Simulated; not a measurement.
# W2S: one candidate structure, part 3 of 3

Where does W2S go from the start given, 3R molybdenite type (R3m, No. 160)?

DFT PBE, scalar-relativistic, plane waves, PAW.

## Step 4: Relaxing cell and atoms

File input.yaml:

```yaml
crystal:
  lattice:
    - [1.5408941493, 0.8896356519, 5.4752215327]
    - [-1.5408941493, 0.8896356519, 5.4752215327]
    - [0.0, -1.7792713038, 5.4752215327]
  atoms:
    - { symbol: W, position: [0.2322886503, 0.2322886503, 0.2322886503] }
    - { symbol: W, position: [0.4334236324, 0.4334236324, 0.4334236324] }
    - { symbol: S, position: [0.0009877173, 0.0009877173, 0.0009877173] }
basis:
  ecutwfc: 420
kpoints:
  mp_grid: { grid: [18, 18, 18] }
hamiltonian:
  xc: pbe
scf:
  occupations: { method: gaussian, width: 0.1 }
output:
  forces: true
  stress: true
  eigenvalues: true
relax:
  adjacent_minimum: "off"
  f_tol: 0.01
  max_steps: 80
  cell: { stress_tol: 0.05 }
```

Started as:

```
dft run input.yaml --threads 1 --pin off --max-ram 2560MiB --backend cpu --events-out ev --progress --plain --runs-dir out
```

Standard output:

```text
Warning: RAYON_NUM_THREADS=1 ignored (pool sized by the plan → 1); use --threads N
basis.fft_grid_basis auto: the FFT boxes are laid along the combinations [[1, 0, -1], [0, 1, -1], [0, 0, 1]] of the cell's own vectors, 3.082, 3.082 and 5.757 Å long. The dense box has 24×24×40 points. Along the cell's own vectors, as sized, it would have 40×40×40, 2.78 times as many. Of the 6 symmetry operations that the crystal satisfies within crystal.symmetry.tolerance (time reversal apart; of a slab, those that keep its plane) the dense box along the cell's own vectors carries 6, and the one as laid loses 4 of those. basis.fft_grid_basis: typed keeps the cell's own vectors: state it where this run's energies or levels are differenced outside the engine with another run's, or held beside a run that keeps those vectors.
Engine: dft, aarch64-unknown-linux-gnu
Pseudopotentials: kind: paw
Pseudopotential: W, paw, valence charge 14, recommended cutoff 420 eV (normal), W.paw
Pseudopotential: S, paw, valence charge 6, recommended cutoff 420 eV (normal), S.paw
Functional definition: PBE
  parameter kappa = 0.804
  parameter beta = 0.06672455060314922
  exchange = pbe_x(kappa = kappa, mu = beta*pi^2/3)
  correlation = pbe_c(beta = beta)
Crystal: 3 atoms, lattice volume = 45.034 Å³
Basis set: ecut = 420 eV, 877 PW (Γ), FFT grids on a1−a3, a2−a3, a3, exchange–correlation on 48×48×80 points (8 copies of the dense FFT grid, shifted against one another)
Bands: 21, of which v1, the nominal top of the filled ones, is band 17 counted from 1 (16 counted from 0)
Symmetry: 6 space group operations
Space group: R3m (ITA 160), of the structure as read, at distance tolerance 3.6e-5 Å
k-points: 580 of 5832 (time reversal used)
Non-local potential: W, projectors of the file, l = 0: 3, l = 1: 2, l = 2: 2, l = 3: 1
Non-local potential: S, projectors of the file, l = 0: 2, l = 1: 2, l = 2: 2
PAW form: soft (Blöchl's): semilocal exchange-correlation on the pseudo side does not see the compensation charge
PAW one-centre angular grid: W, 590 points (default); XC on 64 Gauss nodes
PAW one-centre angular grid: S, 110 points (default); XC on 64 Gauss nodes
Initial density: superposition of atomic densities (neutral atoms: chi_scale 0, normalization atom), corrected by the library's trained network
Initial wavefunctions: pseudopotential atomic-orbital guess
Functional: x = pbe(κ = 0.804, μ = 0.2195149727645171), c = pbe(β = 0.06672455060314922)
SCF iter   1: F=—  HF=-21671.726175 eV  |F-HF|=—  |Δ(HF+E_count)|=         —  Δρ=6.38e-3  dr2=1.47e-2  ethr=1.77e-3  ⟨swp⟩=5.1  Hψ=59734  notcnv=0
preconditioner: auto → Kerker (q_TF=auto, 2.603 Å⁻¹)  [metal: Δε(μ)=0.001 eV  Ē_g=7.375 eV  σ=0.100 eV  W_gap=0.01  n_scr=16 (ndim 8)  ℏωp=23.5 eV  f_vac=0.000  D(μ)=1.54/eV (n_scr^D=16)]
SCF iter   2: F=—  HF=-21671.725174 eV  |F-HF|=—  |Δ(HF+E_count)|=   1.00e-3  Δρ=3.81e-3  dr2=6.36e-3  ethr=4.32e-5  ⟨swp⟩=1.0  Hψ=16825  notcnv=0
SCF iter   3: F=—  HF=-21671.725410 eV  |F-HF|=—  |Δ(HF+E_count)|=   2.36e-4  Δρ=4.41e-4  dr2=1.03e-4  ethr=1.87e-5  ⟨swp⟩=2.0  Hψ=16474  notcnv=0
SCF iter   4: F=—  HF=-21671.725400 eV  |F-HF|=—  |Δ(HF+E_count)|=   9.96e-6  Δρ=1.17e-4  dr2=1.36e-5  ethr=3.02e-7  ⟨swp⟩=2.2  Hψ=16795  notcnv=0
SCF iter   5: F=—  HF=-21671.725429 eV  |F-HF|=—  |Δ(HF+E_count)|=   2.85e-5  Δρ=3.14e-5  dr2=6.81e-7  ethr=4.01e-8  ⟨swp⟩=2.0  Hψ=16282  notcnv=0
SCF iter   6: F=-21671.725429 eV  HF=-21671.725429 eV  |F-HF|=1.75e-8  |Δ(HF+E_count)|=   3.32e-8  Δρ=6.84e-6  dr2=3.57e-8  ethr=2.94e-10  ⟨swp⟩=6.2  Hψ=55924  notcnv=0
SCF 1 converged in 6 iterations: F = -21671.725429 eV  dr2 = 3.57e-8
relax step   1: F+E_penalty+E_count = -21671.72542877 eV  Δ(F+E_penalty+E_count) = +0.000e0 eV  max|allowed force component| = 1.532e-1 eV/Å  Δτ_max = 0.0000 Å  P = +0.064 GPa  Ω = 45.034 Å³  (6 SCF iters, dr2 threshold 1.00e-7 eV, accepted)
Crystal: 3 atoms, lattice volume = 44.921 Å³
Basis set: ecut = 420 eV, 865 PW (Γ), FFT grids on a1−a3, a2−a3, a3, exchange–correlation on 48×48×80 points (8 copies of the dense FFT grid, shifted against one another)
Initial density: handed on by an earlier stage of this run
Initial wavefunctions: those handed on with the density
iter 1 solved again at ethr=1.26e-5 eV; its pass at ethr=3.10e-3 eV (dr2=4.29e-3 eV) is discarded
SCF iter   1: F=—  HF=-21671.723711 eV  |F-HF|=—  |Δ(HF+E_count)|=         —  Δρ=2.06e-3  dr2=4.27e-3  ethr=1.26e-5  ⟨swp⟩=2.0  Hψ=70356  notcnv=0
preconditioner: auto → Kerker (q_TF=auto, 2.605 Å⁻¹)  [metal: Δε(μ)=0.002 eV  Ē_g=7.368 eV  σ=0.100 eV  W_gap=0.01  n_scr=16 (ndim 8)  ℏωp=23.5 eV  f_vac=0.000  D(μ)=1.47/eV (n_scr^D=10)]
SCF iter   2: F=—  HF=-21671.723201 eV  |F-HF|=—  |Δ(HF+E_count)|=   5.10e-4  Δρ=1.21e-3  dr2=1.64e-3  ethr=1.25e-5  ⟨swp⟩=1.0  Hψ=12180  notcnv=0
SCF iter   3: F=—  HF=-21671.722851 eV  |F-HF|=—  |Δ(HF+E_count)|=   3.50e-4  Δρ=1.59e-4  dr2=3.19e-5  ethr=4.81e-6  ⟨swp⟩=2.0  Hψ=15616  notcnv=0
SCF iter   4: F=—  HF=-21671.722871 eV  |F-HF|=—  |Δ(HF+E_count)|=   1.97e-5  Δρ=4.92e-5  dr2=1.21e-6  ethr=9.38e-8  ⟨swp⟩=2.0  Hψ=16649  notcnv=0
iter 5 did not close the SCF: its close was put off for the readings that it lacked (scf_convergence_deferred on its scf_iter line)
SCF iter   5: F=-21671.722871 eV  HF=-21671.722871 eV  |F-HF|=1.81e-8  |Δ(HF+E_count)|=   1.62e-7  Δρ=1.07e-5  dr2=7.07e-8  ethr=3.55e-9  ⟨swp⟩=2.1  Hψ=17284  notcnv=0
SCF iter   6: F=-21671.722871 eV  HF=-21671.722871 eV  |F-HF|=3.27e-11  |Δ(HF+E_count)|=   1.71e-9  Δρ=2.28e-6  dr2=2.30e-9  ethr=2.08e-10  ⟨swp⟩=2.2  Hψ=40770  notcnv=0
SCF 2 converged in 6 iterations: F = -21671.722871 eV  dr2 = 2.30e-9
relax step   2: F+E_penalty+E_count = -21671.72287096 eV  Δ(F+E_penalty+E_count) = +2.558e-3 eV  max|allowed force component| = 2.362e-1 eV/Å  Δτ_max = 0.0124 Å  P = +1.257 GPa  Ω = 44.921 Å³  energy of the carried Pulay correction = +4.000e-5 eV  (6 SCF iters, dr2 threshold 3.00e-7 eV, rejected (line search))
Crystal: 3 atoms, lattice volume = 45.132 Å³
iter 1 solved again at ethr=5.74e-6 eV; its pass at ethr=3.10e-3 eV (dr2=1.95e-3 eV) is discarded
SCF iter   1: F=—  HF=-21671.726602 eV  |F-HF|=—  |Δ(HF+E_count)|=         —  Δρ=1.33e-3  dr2=1.86e-3  ethr=5.74e-6  ⟨swp⟩=1.9  Hψ=70651  notcnv=0
preconditioner: auto → Kerker (q_TF=auto, 2.603 Å⁻¹)  [metal: Δε(μ)=0.016 eV  Ē_g=7.357 eV  σ=0.100 eV  W_gap=0.09  n_scr=16 (ndim 8)  ℏωp=23.5 eV  f_vac=0.000  D(μ)=1.52/eV (n_scr^D=10)]
SCF iter   2: F=—  HF=-21671.726380 eV  |F-HF|=—  |Δ(HF+E_count)|=   2.22e-4  Δρ=7.69e-4  dr2=6.73e-4  ethr=5.48e-6  ⟨swp⟩=1.0  Hψ=12188  notcnv=0
SCF iter   3: F=—  HF=-21671.726225 eV  |F-HF|=—  |Δ(HF+E_count)|=   1.55e-4  Δρ=1.32e-4  dr2=3.49e-5  ethr=1.98e-6  ⟨swp⟩=2.0  Hψ=15324  notcnv=0
SCF iter   4: F=—  HF=-21671.726243 eV  |F-HF|=—  |Δ(HF+E_count)|=   1.87e-5  Δρ=4.93e-5  dr2=1.23e-6  ethr=1.03e-7  ⟨swp⟩=2.0  Hψ=15632  notcnv=0
SCF iter   5: F=—  HF=-21671.726242 eV  |F-HF|=—  |Δ(HF+E_count)|=   1.18e-6  Δρ=9.99e-6  dr2=5.17e-8  ethr=3.61e-9  ⟨swp⟩=2.0  Hψ=17318  notcnv=0
SCF iter   6: F=—  HF=-21671.726242 eV  |F-HF|=—  |Δ(HF+E_count)|=   1.19e-9  Δρ=2.64e-6  dr2=5.32e-9  ethr=1.52e-10  ⟨swp⟩=2.2  Hψ=18140  notcnv=0
SCF iter   7: F=—  HF=-21671.726242 eV  |F-HF|=—  |Δ(HF+E_count)|=  1.82e-10  Δρ=4.09e-7  dr2=4.97e-11  ethr=1.57e-11  ⟨swp⟩=2.0  Hψ=17348  notcnv=0
SCF iter   8: F=-21671.726242 eV  HF=-21671.726242 eV  |F-HF|=7.28e-12  |Δ(HF+E_count)|=  2.18e-11  Δρ=6.46e-8  dr2=2.41e-12  ethr=1.00e-12  ⟨swp⟩=6.0  Hψ=54465  notcnv=0
SCF 3 converged in 8 iterations: F = -21671.726242 eV  dr2 = 2.41e-12
relax step   3: F+E_penalty+E_count = -21671.72624222 eV  Δ(F+E_penalty+E_count) = -8.135e-4 eV  max|allowed force component| = 4.066e-3 eV/Å  Δτ_max = 0.0060 Å  P = -0.307 GPa  Ω = 45.132 Å³  energy of the carried Pulay correction = -3.458e-5 eV  (8 SCF iters, accepted)
Crystal: 3 atoms, lattice volume = 45.061 Å³
iter 1 solved again at ethr=3.24e-8 eV; its pass at ethr=3.10e-3 eV (dr2=1.10e-5 eV) is discarded
SCF iter   1: F=—  HF=-21671.726291 eV  |F-HF|=—  |Δ(HF+E_count)|=         —  Δρ=9.17e-5  dr2=9.78e-6  ethr=3.24e-8  ⟨swp⟩=2.1  Hψ=69751  notcnv=0
preconditioner: auto → Kerker (q_TF=auto, 2.603 Å⁻¹)  [metal: Δε(μ)=0.001 eV  Ē_g=7.359 eV  σ=0.100 eV  W_gap=0.01  n_scr=16 (ndim 8)  ℏωp=23.5 eV  f_vac=0.000  D(μ)=1.51/eV (n_scr^D=10)]
SCF iter   2: F=—  HF=-21671.726317 eV  |F-HF|=—  |Δ(HF+E_count)|=   2.65e-5  Δρ=5.51e-5  dr2=3.98e-6  ethr=2.88e-8  ⟨swp⟩=1.3  Hψ=12356  notcnv=0
iter 3 did not close the SCF: its close was put off for the readings that it lacked (scf_convergence_deferred on its scf_iter line)
SCF iter   3: F=-21671.726316 eV  HF=-21671.726316 eV  |F-HF|=1.50e-7  |Δ(HF+E_count)|=   8.89e-7  Δρ=1.18e-5  dr2=2.10e-7  ethr=1.17e-8  ⟨swp⟩=2.1  Hψ=15824  notcnv=0
iter 4 did not close the SCF: its close was put off for the readings that it lacked (scf_convergence_deferred on its scf_iter line)
SCF iter   4: F=-21671.726316 eV  HF=-21671.726316 eV  |F-HF|=1.84e-9  |Δ(HF+E_count)|=   4.61e-8  Δρ=3.55e-6  dr2=4.57e-9  ethr=6.19e-10  ⟨swp⟩=2.0  Hψ=16181  notcnv=0
iter 5 did not close the SCF: its close was put off for the readings that it lacked (scf_convergence_deferred on its scf_iter line)
SCF iter   5: F=-21671.726316 eV  HF=-21671.726316 eV  |F-HF|=7.28e-12  |Δ(HF+E_count)|=  3.71e-10  Δρ=5.67e-7  dr2=1.30e-10  ethr=1.34e-11  ⟨swp⟩=2.0  Hψ=17397  notcnv=0
SCF iter   6: F=-21671.726316 eV  HF=-21671.726316 eV  |F-HF|=0.00e0  |Δ(HF+E_count)|=  2.18e-11  Δρ=1.13e-7  dr2=6.26e-12  ethr=1.00e-12  ⟨swp⟩=1.0  Hψ=26865  notcnv=0
SCF 4 converged in 6 iterations: F = -21671.726316 eV  dr2 = 6.26e-12
relax step   4: F+E_penalty+E_count = -21671.72631624 eV  Δ(F+E_penalty+E_count) = -7.402e-5 eV  max|allowed force component| = 7.899e-3 eV/Å  Δτ_max = 0.0001 Å  P = +0.079 GPa  Ω = 45.061 Å³  energy of the carried Pulay correction = -9.714e-6 eV  (6 SCF iters, dr2 threshold 2.44e-7 eV, accepted)
Crystal: 3 atoms, lattice volume = 45.075 Å³
iter 1 solved again at ethr=1.05e-8 eV; its pass at ethr=3.10e-3 eV (dr2=3.56e-6 eV) is discarded
SCF iter   1: F=—  HF=-21671.726290 eV  |F-HF|=—  |Δ(HF+E_count)|=         —  Δρ=4.59e-5  dr2=3.48e-6  ethr=1.05e-8  ⟨swp⟩=2.0  Hψ=69709  notcnv=0
preconditioner: auto → Kerker (q_TF=auto, 2.603 Å⁻¹)  [metal: Δε(μ)=0.002 eV  Ē_g=7.359 eV  σ=0.100 eV  W_gap=0.01  n_scr=16 (ndim 8)  ℏωp=23.5 eV  f_vac=0.000  D(μ)=1.51/eV (n_scr^D=10)]
SCF iter   2: F=—  HF=-21671.726317 eV  |F-HF|=—  |Δ(HF+E_count)|=   2.73e-5  Δρ=2.72e-5  dr2=1.34e-6  ethr=1.02e-8  ⟨swp⟩=1.1  Hψ=12234  notcnv=0
SCF iter   3: F=—  HF=-21671.726317 eV  |F-HF|=—  |Δ(HF+E_count)|=   3.04e-7  Δρ=5.68e-6  dr2=7.45e-8  ethr=3.94e-9  ⟨swp⟩=2.0  Hψ=15436  notcnv=0
iter 4 did not close the SCF: its close was put off for the readings that it lacked (scf_convergence_deferred on its scf_iter line)
SCF iter   4: F=-21671.726317 eV  HF=-21671.726317 eV  |F-HF|=2.84e-10  |Δ(HF+E_count)|=   1.90e-8  Δρ=2.20e-6  dr2=1.69e-9  ethr=2.19e-10  ⟨swp⟩=2.0  Hψ=15669  notcnv=0
iter 5 did not close the SCF: its close was put off for the readings that it lacked (scf_convergence_deferred on its scf_iter line)
SCF iter   5: F=-21671.726317 eV  HF=-21671.726317 eV  |F-HF|=4.73e-11  |Δ(HF+E_count)|=  5.46e-11  Δρ=4.21e-7  dr2=1.04e-10  ethr=4.98e-12  ⟨swp⟩=2.0  Hψ=17463  notcnv=0
SCF iter   6: F=-21671.726317 eV  HF=-21671.726317 eV  |F-HF|=0.00e0  |Δ(HF+E_count)|=  1.09e-11  Δρ=9.79e-8  dr2=7.19e-12  ethr=1.00e-12  ⟨swp⟩=1.4  Hψ=31476  notcnv=0
SCF 5 converged in 6 iterations: F = -21671.726317 eV  dr2 = 7.19e-12
relax step   5: F+E_penalty+E_count = -21671.72631716 eV  Δ(F+E_penalty+E_count) = -9.255e-7 eV  max|allowed force component| = 1.321e-3 eV/Å  Δτ_max = 0.0003 Å  P = +0.003 GPa  Ω = 45.075 Å³  energy of the carried Pulay correction = -1.463e-5 eV  (6 SCF iters, dr2 threshold 1.99e-8 eV, accepted)
Initial wavefunctions: pseudopotential atomic-orbital guess (no wavefunctions were taken with the density)
iter 1 solved again at ethr=7.89e-8 eV; its pass at ethr=3.10e-3 eV (dr2=2.68e-5 eV) is discarded
SCF iter   1: F=—  HF=-21671.726301 eV  |F-HF|=—  |Δ(HF+E_count)|=         —  Δρ=4.69e-5  dr2=2.19e-8  ethr=7.89e-8  ⟨swp⟩=3.0  Hψ=91308  notcnv=0
SCF iter   2: F=—  HF=-21671.726331 eV  |F-HF|=—  |Δ(HF+E_count)|=   2.96e-5  Δρ=2.38e-5  dr2=5.68e-9  ethr=6.45e-11  ⟨swp⟩=3.0  Hψ=24727  notcnv=0
SCF iter   3: F=—  HF=-21671.726331 eV  |F-HF|=—  |Δ(HF+E_count)|=   6.26e-7  Δρ=5.25e-7  dr2=4.56e-11  ethr=1.67e-11  ⟨swp⟩=1.0  Hψ=12180  notcnv=0
iter 4 did not close the SCF: its close was put off for the readings that it lacked (scf_convergence_deferred on its scf_iter line)
SCF iter   4: F=-21671.726331 eV  HF=-21671.726331 eV  |F-HF|=3.64e-12  |Δ(HF+E_count)|=  1.49e-10  Δρ=1.59e-7  dr2=5.96e-12  ethr=1.00e-12  ⟨swp⟩=1.4  Hψ=12394  notcnv=0
iter 5 did not close the SCF: its close was put off for the readings that it lacked (scf_convergence_deferred on its scf_iter line)
SCF iter   5: F=-21671.726331 eV  HF=-21671.726331 eV  |F-HF|=7.28e-12  |Δ(HF+E_count)|=  3.64e-12  Δρ=4.07e-8  dr2=9.39e-13  ethr=1.00e-12  ⟨swp⟩=1.0  Hψ=12180  notcnv=0
iter 6 did not close the SCF: its close was put off for the readings that it lacked (scf_convergence_deferred on its scf_iter line)
SCF iter   6: F=-21671.726331 eV  HF=-21671.726331 eV  |F-HF|=3.64e-12  |Δ(HF+E_count)|=  1.09e-11  Δρ=7.39e-9  dr2=5.34e-14  ethr=1.00e-12  ⟨swp⟩=1.0  Hψ=12180  notcnv=0
iter 7 did not close the SCF: its close was put off for the readings that it lacked (scf_convergence_deferred on its scf_iter line)
SCF iter   7: F=-21671.726331 eV  HF=-21671.726331 eV  |F-HF|=7.28e-12  |Δ(HF+E_count)|=    0.00e0  Δρ=2.36e-9  dr2=5.63e-15  ethr=1.00e-12  ⟨swp⟩=1.0  Hψ=12180  notcnv=0
SCF iter   8: F=-21671.726331 eV  HF=-21671.726331 eV  |F-HF|=0.00e0  |Δ(HF+E_count)|=  3.64e-12  Δρ=5.08e-10  dr2=8.35e-17  ethr=1.00e-12  ⟨swp⟩=3.0  Hψ=36796  notcnv=0
SCF 6 converged in 8 iterations: F = -21671.726331 eV  dr2 = 8.35e-17
relax step   6: F+E_penalty+E_count = -21671.72633129 eV  Δ(F+E_penalty+E_count) = -1.413e-5 eV  max|allowed force component| = 1.321e-3 eV/Å  Δτ_max = 0.0000 Å  P = +0.003 GPa  Ω = 45.075 Å³  stress off target by 7.84e-3 GPa  SCF on the basis re-selected at this cell (its energy is not comparable with the rows above)  (8 SCF iters)
basis re-selected at this cell: Δ(F+E_penalty+E_count) = -1.413e-5 eV, ΔP = +0.000 GPa vs the last step (what re-selecting the basis moved, of the pressure what is left beyond the Pulay correction that the steps carried, after the strain that the cell walked since its last selection, with what the two solves' SCF thresholds leave and, on support functions, any second-order correction that the steps lacked; it is no measure of the basis error at this ecutwfc). This SCF's stress stands 7.84e-3 GPa from its target on what of the cell is left free (relax.cell.stress_tol is 5.00e-2 GPa) and its largest allowed force component is 1.32e-3 eV/Å (relax.f_tol is 1.00e-2 eV/Å): within both
SCF converged after 8 iterations
Free energy (F): -21671.726331 eV
Harris-Foulkes:  -21671.726331 eV  (|F-HF|=0.00e0)
Internal energy: -21671.718770 eV  (E = F + TS)
E sigma→0 (E₀):  -21671.722550 eV
Entropy (-TS):   -0.007562 eV (-2.521 meV/atom)
Fermi energy:    19.806403 eV
--- Per-component energies (eV) ---
  E_band       = -179.876779
  E_kinetic    = 1013.506287
  E_local      = -1463.513277  (includes V_loc(G=0)·N_el)
  E_nonlocal   = 29.680088
  E_hartree    = 531.958400
  E_xc         = -632.750335
  E_vxc        = -567.657405  (∫ρ·V_xc dr)
  E_paw        = -17725.873053  (= ΣΔE_a)
  E_vpaw       = -255.809146  (= ΣTr[D̂ρ^β])
  E_aug_tail   = -0.000126  (compensation charges beyond the density's cutoff)
  E_ewald      = -3424.726754
  E_smearing   = -0.007562  (= −TS)
  E_closure    = 0.000000  (closes the sum)
  Σ components = -21671.726331   (vs F -21671.726331, Δ=0.00e0)
--- Forces (eV/Å), atoms counted from 1 ---
  atom   1  W      0.00000000     0.00000000    -0.00060767
  atom   2  W     -0.00000000     0.00000000     0.00132144
  atom   3  S     -0.00000000     0.00000000    -0.00071388
  max |Σ_I F_I| component: 1.14e-7 eV/Å
--- Stress (GPa, compression-positive) ---
        0.000826       0.000000      -0.000000
        0.000000       0.000826       0.000000
       -0.000000       0.000000       0.007836
  P = ⅓ Tr σ = 0.0032 GPa (0.032 kbar)
--- Band table (eV; the first three rows and the last of 580) ---
  k-point 0: bands = ["-54.3575", "-54.2758", "-19.0024", "-18.4438", "-18.4438", "-18.3232", "-18.3155", "-18.3155", "2.8388", "11.2394", "13.9586", "15.8648", "15.8648", "18.0677", "18.0677", "18.1308", "18.2679", "19.4735", "19.4735", "20.5959", "20.5959"]
  k-point 1: bands = ["-54.3563", "-54.2754", "-18.9971", "-18.4659", "-18.4481", "-18.3322", "-18.3174", "-18.3121", "2.8863", "11.2915", "13.9993", "15.6376", "15.8379", "17.7001", "18.1494", "18.2401", "18.4306", "19.4606", "19.4811", "20.6291", "20.7517"]
  k-point 2: bands = ["-54.3530", "-54.2743", "-18.9822", "-18.5202", "-18.4604", "-18.3678", "-18.3232", "-18.3019", "3.0249", "11.4380", "14.0345", "15.1975", "15.7594", "17.3133", "18.0798", "18.3766", "18.4825", "19.4569", "19.6935", "20.7081", "21.1411"]
  k-point 579: bands = ["-54.3551", "-54.2782", "-18.8970", "-18.4511", "-18.4511", "-18.4384", "-18.3079", "-18.3079", "3.0512", "10.1240", "14.6203", "15.6630", "15.6630", "17.8656", "18.1627", "18.1627", "19.3993", "19.3993", "20.2943", "21.4808", "21.4808"]
--- Relaxed structure (5 steps of the walk, 4 accepted, 1 SCFs on fresh bases) ---
  F+E_penalty+E_count = -21671.72633129 eV   max|allowed force component| = 1.321e-3 eV/Å   (the final SCF, on the basis selected at the relaxed cell)
  cell:  # Å, volume = 45.0751 Å³
    - [1.5429026797231313, 0.8907952774715444, 5.465989957262176]
    - [-1.5429026797231313, 0.8907952774715444, 5.465989957262176]
    - [1.3833975869382748e-34, -1.7815905549430895, 5.465989957262176]
  atoms:
    - { symbol: W, position: [0.23194326230935147, 0.23194326230935147, 0.23194326230935147] }
    - { symbol: W, position: [0.4336114221635556, 0.4336114221635556, 0.4336114221635556] }
    - { symbol: S, position: [0.0011453155270929577, 0.0011453155270929577, 0.0011453155270929577] }
```

It took 6 min on 1 thread of Arm Neoverse V1, shared host; peak memory 0.8 GiB.

The steps of the relaxation:

```csv
step,energy from step 1 (eV/cell),largest force component (eV/Å),pressure (GPa),volume (Å³)
1,0.0000,0.1532,0.06,45.03
2,0.0026,0.2362,1.26,44.92
3,-0.0008,0.0041,-0.31,45.13
4,-0.0009,0.0079,0.08,45.06
5,-0.0009,0.0013,0.00,45.08
6,-0.0009,0.0013,0.00,45.08
```

Step 1 is the start. Step 6 repeats the geometry before it on a plane-wave basis chosen anew for that cell, so its energy need not be comparable with the rows above. Step 2 was tried and not accepted.

Lengths and angles in the start's conventional setting:

|  | before | after | change |
| --- | --- | --- | --- |
| a (Å) | 3.082 | 3.086 | +0.1 % |
| b (Å) | 3.082 | 3.086 | +0.1 % |
| c (Å) | 16.426 | 16.398 | -0.2 % |
| volume (Å³/atom) | 15.01 | 15.03 | +0.1 % |
| shortest distance (Å) | 2.412 | 2.412 | 0.0 % |
| space group (0.01 Å) | R3m | R3m | same |

The run keeps the 6 symmetry operations of the start, so it could not have lowered the symmetry.

## Step 5: Changed: ecutrho_ratio 6

File input.yaml:

```yaml
crystal:
  lattice:
    - [1.5429026797, 0.8907952775, 5.4659899573]
    - [-1.5429026797, 0.8907952775, 5.4659899573]
    - [0.0, -1.7815905549, 5.4659899573]
  atoms:
    - { symbol: W, position: [0.2319432623, 0.2319432623, 0.2319432623] }
    - { symbol: W, position: [0.4336114222, 0.4336114222, 0.4336114222] }
    - { symbol: S, position: [0.0011453155, 0.0011453155, 0.0011453155] }
basis:
  ecutwfc: 420
  ecutrho_ratio: 6
kpoints:
  mp_grid: { grid: [18, 18, 18] }
hamiltonian:
  xc: pbe
scf:
  occupations: { method: gaussian, width: 0.1 }
output:
  forces: true
  eigenvalues: true
  stress: true
```

Started as:

```
dft run input.yaml --threads 1 --pin off --max-ram 2560MiB --backend cpu --events-out ev --progress --plain --runs-dir out
```

Standard output, cut to the lines that bear on the results:

```text
Warning: RAYON_NUM_THREADS=1 ignored (pool sized by the plan → 1); use --threads N
[...]
Pseudopotentials: kind: paw
Pseudopotential: W, paw, valence charge 14, recommended cutoff 420 eV (normal), W.paw
Pseudopotential: S, paw, valence charge 6, recommended cutoff 420 eV (normal), S.paw
Functional definition: PBE
[...]
Crystal: 3 atoms, lattice volume = 45.075 Å³
[...]
Fermi energy:    19.806420 eV
[...]
--- Forces (eV/Å), atoms counted from 1 ---
  atom   1  W      0.00000000    -0.00000000    -0.00047844
  atom   2  W     -0.00000000     0.00000000     0.00115330
  atom   3  S     -0.00000000    -0.00000000    -0.00068186
[...]
--- Stress (GPa, compression-positive) ---
        0.000727       0.000000       0.000000
        0.000000       0.000727       0.000000
       -0.000000       0.000000       0.007878
  P = ⅓ Tr σ = 0.0031 GPa (0.031 kbar)
--- Band table (eV; the first three rows and the last of 580) ---
[... band rows left out ...]
[...]
```

It took 49 s on 1 thread of Arm Neoverse V1, shared host; peak memory 0.76 GiB.

| run | ending | energy change | pressure (GPa) | gap (eV) | force (eV/Å) | cycles | time |
| --- | --- | --- | --- | --- | --- | --- | --- |
| step 4 | converged | 0 | 0.0 | 0.00 | 0.00 | - | 6 min |
| variant | converged | 0.0 meV/atom | 0.0 | 0.00 | 0.00 | 6 | 49 s |

Changing the numerical grids hardly moves the energy: 0.0 meV/atom.

## Step 6: Results

What follows sums up all 3 parts. Changes of volume or cell count from the first structure of part 1.

Formation energies count from the elements, computed with the same settings in runs not shown here.

```
                          quantity                                                                        value
               cell (conventional)  a = 3.086 Å, b = 3.086 Å, c = 16.398 Å, α = 90.00°, β = 90.00°, γ = 120.00°
                       space group                                                                R3m (No. 160)
                            volume                                                                15.03 Å³/atom
                   gap on the mesh                                                                 none (metal)
formation energy from the elements                                                               -0.004 eV/atom
```

What this shows: The space group stayed R3m, and from the first guess the volume went from 16.52 to 15.03 Å³/atom. Its formation energy is near zero. The runs treat W without spin-orbit coupling.
